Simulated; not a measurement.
# GePd3: a trial structure relaxed, part 2 of 2

Where does this trial cell of GePd3 go when cell and atoms are let free?

DFT PBE, scalar-relativistic, plane waves, PAW. Earlier steps stand in the parts before.

**5. Changing settings: ecutwfc 250 eV**

Contents of input.yaml:

```yaml
crystal:
  lattice:
    - [0.0, 3.121601245, 3.121601245]
    - [3.121601245, 0.0, 3.121601245]
    - [3.121601245, 3.121601245, 0.0]
  atoms:
    - { symbol: Ge, position: [0.0, 0.0, 0.0] }
    - { symbol: Pd, position: [0.25, 0.25, 0.25] }
    - { symbol: Pd, position: [0.75, 0.75, 0.75] }
    - { symbol: Pd, position: [0.5, 0.5, 0.5] }
basis:
  ecutwfc: "250 eV"
kpoints:
  mp_grid: { grid: [14, 14, 14] }
hamiltonian:
  xc: pbe
scf:
  occupations: { method: gaussian, width: 0.1 }
output:
  forces: true
  eigenvalues: true
  stress: true
```

Started as:

```bash
$ dft run input.yaml --threads 1 --pin off --max-ram 2560MiB --backend cpu --events-out ev --progress --plain --runs-dir out
```

Standard output, cut to the lines that bear on the results:

```text
Warning: basis.ecutwfc = 250 eV is below the records' recommended 420 eV, and the density's cutoff is lower with it unless basis.ecutrho_ratio is high enough to keep the records' density cutoff: compare with a run at a higher cutoff
Warning: RAYON_NUM_THREADS=1 ignored (pool sized by the plan → 1); use --threads N
[...]
Pseudopotentials: kind: paw
Pseudopotential: Ge, paw, valence charge 14, recommended cutoff 420 eV (normal), Ge.paw
Pseudopotential: Pd, paw, valence charge 18, recommended cutoff 420 eV (normal), Pd.paw
Functional definition: PBE
[...]
Crystal: 4 atoms, lattice volume = 60.836 Å³
Basis set: ecut = 250 eV, 537 PW (Γ), exchange–correlation on 48×48×48 points (8 copies of the dense FFT grid, shifted against one another)
Bands: 41, of which v1, the nominal top of the filled ones, is band 34 counted from 1 (33 counted from 0)
Symmetry: 48 space group operations
Space group: Fm-3m (ITA 225), of the structure as read, at distance tolerance 3.9e-5 Å
k-points: 104 of 2744
[...]
SCF iter   1: F=—  HF=-25208.298802 eV  |F-HF|=—  |Δ(HF+E_count)|=         —  Δρ=4.46e-2  dr2=5.54e-1  ethr=1.77e-3  ⟨swp⟩=5.6  Hψ=14882  notcnv=0  defer=13
[...]
SCF iter   7: F=-25207.969621 eV  HF=-25207.969621 eV  |F-HF|=2.75e-8  |Δ(HF+E_count)|=   1.21e-7  Δρ=7.94e-6  dr2=4.66e-8  ethr=1.47e-10  ⟨swp⟩=6.4  Hψ=15986  notcnv=0
[...]
SCF converged after 7 iterations
Free energy (F): -25207.969621 eV
[...]
E sigma→0 (E₀):  -25207.966018 eV
Entropy (-TS):   -0.007207 eV (-1.802 meV/atom)
Fermi energy:    18.190321 eV
[...]
--- Forces (eV/Å), atoms counted from 1 ---
  atom   1  Ge    -0.00000000     0.00000000     0.00000000
  atom   2  Pd     0.00000000     0.00000000    -0.00000000
  atom   3  Pd     0.00000000     0.00000000    -0.00000000
  atom   4  Pd     0.00000000    -0.00000000    -0.00000000
[...]
--- Stress (GPa, compression-positive) ---
        4.066790       0.000000      -0.000000
        0.000000       4.066790       0.000000
       -0.000000      -0.000000       4.066790
  P = ⅓ Tr σ = 4.0668 GPa (40.668 kbar)
--- Band table (eV; the first three rows and the last of 104) ---
[...]
```

Run time: 4.6 s. Hardware: 1 thread of Arm Neoverse V2, shared host; peak memory 0.36 GiB.

| run | ending | energy change | pressure (GPa) | gap (eV) | force (eV/Å) | cycles | time |
| --- | --- | --- | --- | --- | --- | --- | --- |
| step 4 | converged | 0 | 0.0 | 0.00 | 0.00 | - | 42 s |
| variant | converged | +1.70 eV/atom | 4.1 | 0.00 | 0.00 | 7 | 4.6 s |

Changing the cutoff moves the energy by +1.70 eV/atom, and the pressure goes from 0.0 to 4.1 GPa. The lower cutoff gives the higher energy: the smaller basis describes the state less well. The log warns that the cutoff is under what these potentials recommend, so the shift is basis error. These settings are too coarse to quote as the system's properties.

**6. Outcome**

The summary covers parts 1 to 2.

| quantity | value |
| --- | --- |
| symmetry at the end (tolerance 0.05 Å) | space group Fm-3m (No. 225) |
| conventional cell | a = 6.243 Å, b = 6.243 Å, c = 6.243 Å, α = 90.00°, β = 90.00°, γ = 90.00° |
| volume | 15.21 Å³/atom |
| energy over the elements | -0.30 eV/atom |
| gap on the mesh | none (metal) |

In words: The space group Fm-3m (No. 225) is kept, at nearly the size of the first guess. A negative formation energy is needed for stability but isn't enough; other structures and compounds were not set against it here. No finished test with a distortion of lower symmetry is shown, so the end may be a saddle point. Other magnetic orders were not searched.
